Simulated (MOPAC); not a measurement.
# PM6-DH2X run of [AsF6]− (SMILES F[As-](F)(F)(F)(F)F)

Aim: the electrostatic solvation energy at fixed shape (COSMO, toluene) of [AsF6]− at PM6-DH2X, from 2 runs. 

The calculation is run with MOPAC 23.2.5.

2 further runs of the same task are left out: 1 that didn't finish, 1 set aside as unsound or not needed.

### 1 The structure to begin with

[AsF6]−: 7 atoms, total charge -1, spin state singlet. As SMILES, `F[As-](F)(F)(F)(F)F`. The shape comes from GFN2-xTB, which is rough for such elements, and wasn't checked as a minimum.

Bond lengths: As1–F2 1.764 Å, As1–F3 1.765 Å, As1–F4 1.763 Å, As1–F5 1.764 Å, As1–F6 1.765 Å, As1–F7 1.765 Å. Some angles: F2–As1–F3 180.0°, F2–As1–F4 90.0°, F2–As1–F5 90.0°, F2–As1–F6 90.0°, F2–As1–F7 90.0°, F3–As1–F4 90.0°, F3–As1–F5 90.0°, F3–As1–F6 90.0°, F3–As1–F7 90.0°, F4–As1–F5 180.0°.

### 2 A single-point energy at PM6-DH2X

mol.xyz reads:

```xyz
7
PM6-DH2X energy
As     0.000310    -0.000140     0.000290
F     -0.019270    -0.010440     1.764030
F      0.019050     0.010050    -1.764230
F      1.763660     0.005770     0.019680
F     -1.763800    -0.005670    -0.018550
F     -0.005920     1.765180     0.009360
F      0.005980    -1.764750    -0.010600
```

mol.mop reads:

```
MULLIK CHARGE=-1 PL 1SCF PM6-DH2X AUX(PRECISION=6) THREADS=1
PM6-DH2X energy

As  0.00031 1 -0.00014 1  0.00029 1
F  -0.01927 1 -0.01044 1  1.76403 1
F   0.01905 1  0.01005 1 -1.76423 1
F   1.76366 1  0.00577 1  0.01968 1
F  -1.76380 1 -0.00567 1 -0.01855 1
F  -0.00592 1  1.76518 1  0.00936 1
F   0.00598 1 -1.76475 1 -0.01060 1
```

The run is started by

```sh
$ obabel mol.xyz -omop -xk "MULLIK CHARGE=-1 PL 1SCF PM6-DH2X AUX(PRECISION=6) THREADS=1" -O mol.mop
$ mopac mol.mop
```

mol.out:

```text
MOPAC v23.2.5
PM6-DH2X CALCULATION RESULTS
[...]
           Empirical Formula: As F6  =     7 atoms
      MOLECULAR POINT GROUP   :   Oh
[...]
          *                 WARNING                   *
          *                                           *
[...]
          *              END OF WARNING               *
          *                                           *
[...]
     SCF FIELD WAS ACHIEVED
[...]
          FINAL HEAT OF FORMATION =       -437.66123 KCAL/MOL =   -1831.17459 KJ/MOL
          COSMO AREA              =        120.54 SQUARE ANGSTROMS
          COSMO VOLUME            =        110.91 CUBIC ANGSTROMS
          IONIZATION POTENTIAL    =          7.990216 EV
          HOMO LUMO ENERGIES (EV) =         -7.990  3.303
          NO. OF FILLED LEVELS    =         24
          MOLECULAR WEIGHT        =        188.9120         POINT GROUP:  Oh
[...]
                             CARTESIAN COORDINATES
   1   As        0.000310000    -0.000140000     0.000290000
   2    F       -0.019270000    -0.010440000     1.764030000
   3    F        0.019050000     0.010050000    -1.764230000
   4    F        1.763660000     0.005770000     0.019680000
   5    F       -1.763800000    -0.005670000    -0.018550000
   6    F       -0.005920000     1.765180000     0.009360000
   7    F        0.005980000    -1.764750000    -0.010600000
           Empirical Formula: As F6  =     7 atoms
      MOLECULAR POINT GROUP   :   Oh
[...]
              NET ATOMIC CHARGES AND DIPOLE CONTRIBUTIONS
  ATOM NO.   TYPE          CHARGE      No. of ELECS.   s-Pop       p-Pop       d-Pop
    1         As           2.096589        2.9034     0.92212     1.79403     0.18726
    2          F          -0.515875        7.5159     1.95358     5.56229
    3          F          -0.516182        7.5162     1.95367     5.56252
    4          F          -0.515600        7.5156     1.95354     5.56206
    5          F          -0.515906        7.5159     1.95362     5.56228
    6          F          -0.516640        7.5166     1.95374     5.56290
    7          F          -0.516386        7.5164     1.95367     5.56272
 DIPOLE           X         Y         Z       TOTAL
 POINT-CHG.     0.007    -0.004     0.007     0.010
 HYBRID         0.000     0.000     0.000     0.000
 SUM            0.007    -0.004     0.007     0.010
[...]
 * JOB ENDED NORMALLY *
[...]
```

Wall time 0.04 s (1 thread of Arm Neoverse N1, shared host).

### 3 The energy at PM6-DH2X (COSMO toluene)

Edit mol.xyz of step 2 so:

```diff
@@ -1,3 +1,3 @@
 7
-PM6-DH2X energy
+
 As     0.000310    -0.000140     0.000290
```

input.mop reads:

```
PM6-DH2X 1SCF CHARGE=-1 MULLIK PL EPS=2.37 AUX(PRECISION=6) T=10M THREADS=1
mol.xyz

As  0.00031 1 -0.00014 1  0.00029 1
F  -0.01927 1 -0.01044 1  1.76403 1
F   0.01905 1  0.01005 1 -1.76423 1
F   1.76366 1  0.00577 1  0.01968 1
F  -1.76380 1 -0.00567 1 -0.01855 1
F  -0.00592 1  1.76518 1  0.00936 1
F   0.00598 1 -1.76475 1 -0.01060 1
```

The run is started by

```sh
$ obabel mol.xyz -omop -xk "PM6-DH2X 1SCF CHARGE=-1 MULLIK PL EPS=2.37 AUX(PRECISION=6) T=10M THREADS=1" -O input.mop
$ mopac input.mop
```

input.out:

```text
MOPAC v23.2.5
PM6-DH2X CALCULATION RESULTS
[...]
           Empirical Formula: As F6  =     7 atoms
      MOLECULAR POINT GROUP   :   Oh
[...]
          *                 WARNING                   *
          *                                           *
[...]
          *              END OF WARNING               *
          *                                           *
[...]
     SCF FIELD WAS ACHIEVED
[...]
          FINAL HEAT OF FORMATION =       -464.09041 KCAL/MOL =   -1941.75426 KJ/MOL
          VAN DER WAALS AREA      =        120.54 SQUARE ANGSTROMS
          DIELECTRIC ENERGY       =         -1.14608 EV
          COSMO AREA              =        120.54 SQUARE ANGSTROMS
          COSMO VOLUME            =        110.91 CUBIC ANGSTROMS
          IONIZATION POTENTIAL    =         10.282846 EV
          HOMO LUMO ENERGIES (EV) =        -10.283  1.009
          NO. OF FILLED LEVELS    =         24
          MOLECULAR WEIGHT        =        188.9120         POINT GROUP:  Oh
[...]
                             CARTESIAN COORDINATES
   1   As        0.000310000    -0.000140000     0.000290000
   2    F       -0.019270000    -0.010440000     1.764030000
   3    F        0.019050000     0.010050000    -1.764230000
   4    F        1.763660000     0.005770000     0.019680000
   5    F       -1.763800000    -0.005670000    -0.018550000
   6    F       -0.005920000     1.765180000     0.009360000
   7    F        0.005980000    -1.764750000    -0.010600000
           Empirical Formula: As F6  =     7 atoms
      MOLECULAR POINT GROUP   :   Oh
[...]
              NET ATOMIC CHARGES AND DIPOLE CONTRIBUTIONS
  ATOM NO.   TYPE          CHARGE      No. of ELECS.   s-Pop       p-Pop       d-Pop
    1         As           2.096108        2.9039     0.92233     1.79431     0.18725
    2          F          -0.515696        7.5157     1.95359     5.56210
    3          F          -0.516116        7.5161     1.95367     5.56244
    4          F          -0.515445        7.5154     1.95355     5.56190
    5          F          -0.515837        7.5158     1.95363     5.56221
    6          F          -0.516657        7.5167     1.95375     5.56291
    7          F          -0.516357        7.5164     1.95367     5.56269
 DIPOLE           X         Y         Z       TOTAL
 POINT-CHG.     0.008    -0.005     0.008     0.012
 HYBRID        -0.000     0.000    -0.000     0.000
 SUM            0.008    -0.004     0.007     0.011
[...]
 * JOB ENDED NORMALLY *
[...]
```

It took 0.04 s on 1 thread of Arm Neoverse N1, shared host.

### 4 Results

At PM6-DH2X:

```
                                        quantity            value
                          gas phase: HOMO energy         -7.99 eV
                          gas phase: LUMO energy          3.30 eV
                        gas phase: HOMO–LUMO gap         11.29 eV
                    gas phase: heat of formation  -437.7 kcal/mol
                     COSMO, toluene: HOMO energy        -10.28 eV
                     COSMO, toluene: LUMO energy          1.01 eV
                   COSMO, toluene: HOMO–LUMO gap         11.29 eV
               COSMO, toluene: heat of formation  -464.1 kcal/mol
energy change from gas to solvent at fixed shape        -1.146 eV
```

What this shows: The solvent model (COSMO, toluene) lowers the energy by 1.15 eV (−111 kJ/mol) at the same shape. It holds the electrostatic part alone, without cavity or dispersion terms. Mulliken charges (COSMO, toluene) run from -0.58 on F6 to +2.47 on As1.
